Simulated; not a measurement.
**Zn4As3: what a guessed cell relaxes into**

Aim: relax a trial structure of Zn4As3 and see where it ends.

Program: an electronic-structure code. Level of theory: DFT PBE, scalar-relativistic, plane waves, PAW. These are calculated values, not measurements.

2 further runs of the same task are left out: 1 that didn't finish, 1 set aside as unsound or not needed.

## (1) Starting point

Symmetry: Pm-3m, No. 221, cubic system. Conventional cell: a = 5.202 Å, b = 5.202 Å, c = 5.202 Å, α = 90.00°, β = 90.00°, γ = 90.00°. Zn (site symmetry 4/mmm) is surrounded by 4 As at 2.60 Å. Zn (site symmetry m-3m) is surrounded by 6 As at 2.60 Å. As (site symmetry 4/mmm) has 6 Zn at 2.60 Å as nearest neighbours.

Structure file:

```
CELL_PARAMETERS angstrom
5.20200 0.00000 0.00000
0.00000 5.20200 0.00000
0.00000 0.00000 5.20200
ATOMIC_POSITIONS crystal
Zn 0.50000 0.00000 0.00000
Zn 0.00000 0.50000 0.00000
Zn 0.00000 0.00000 0.50000
Zn 0.50000 0.50000 0.50000
As 0.00000 0.50000 0.50000
As 0.50000 0.00000 0.50000
As 0.50000 0.50000 0.00000
```

The cell is invented: ordered vacancies on the anion sites of rock salt (Pm-3m, No. 221). The dimensions are guesses.

## (2) A first look at the guess

input.yaml reads:

```yaml
crystal:
  lattice:
    - [5.202, 0.0, 0.0]
    - [0.0, 5.202, 0.0]
    - [0.0, 0.0, 5.202]
  atoms:
    - { symbol: Zn, position: [0.5, 0.0, 0.0] }
    - { symbol: Zn, position: [0.0, 0.5, 0.0] }
    - { symbol: Zn, position: [0.0, 0.0, 0.5] }
    - { symbol: Zn, position: [0.5, 0.5, 0.5] }
    - { symbol: As, position: [0.0, 0.5, 0.5] }
    - { symbol: As, position: [0.5, 0.0, 0.5] }
    - { symbol: As, position: [0.5, 0.5, 0.0] }
basis:
  ecutwfc: 420
kpoints:
  mp_grid: { grid: [4, 4, 4] }
hamiltonian:
  xc: pbe
scf:
  occupations: { method: gaussian, width: 0.1 }
  lower_state_search: "off"
output:
  forces: true
  stress: true
  eigenvalues: true
```

The run is started by

```bash
$ dft run input.yaml --threads 1 --pin off --max-ram 2048MiB --backend cpu --events-out ev --progress --plain --runs-dir out
```

Standard output, shortened:

```text
[...]
SCF converged after 7 iterations
Free energy (F): -27843.485880 eV
[...]
E sigma→0 (E₀):  -27843.473666 eV
Entropy (-TS):   -0.024428 eV (-3.490 meV/atom)
Fermi energy:    8.578617 eV
[...]
--- Forces (eV/Å), atoms counted from 1 ---
  atom   1  Zn     0.00000000    -0.00000000     0.00000000
  atom   2  Zn     0.00000000     0.00000000    -0.00000000
  atom   3  Zn     0.00000000    -0.00000000     0.00000000
  atom   4  Zn     0.00000000    -0.00000000     0.00000000
  atom   5  As     0.00000000     0.00000000    -0.00000000
  atom   6  As     0.00000000    -0.00000000     0.00000000
  atom   7  As     0.00000000    -0.00000000     0.00000000
[...]
--- Stress (GPa, compression-positive) ---
        1.210103       0.000000       0.000000
       -0.000000       1.210103       0.000000
        0.000000       0.000000       1.210103
  P = ⅓ Tr σ = 1.2101 GPa (12.101 kbar)
--- Band table (eV; the first three rows and the last of 10) ---
[...]
```

It took 6.4 s on 1 thread of Arm Neoverse V1, shared host; peak memory 0.41 GiB.

Read-out: pressure 1.2 GPa, largest force 0.00 eV/Å, gap on this mesh none (metal). The coarse relaxation is skipped.

(Continued in part 2 of 4.)
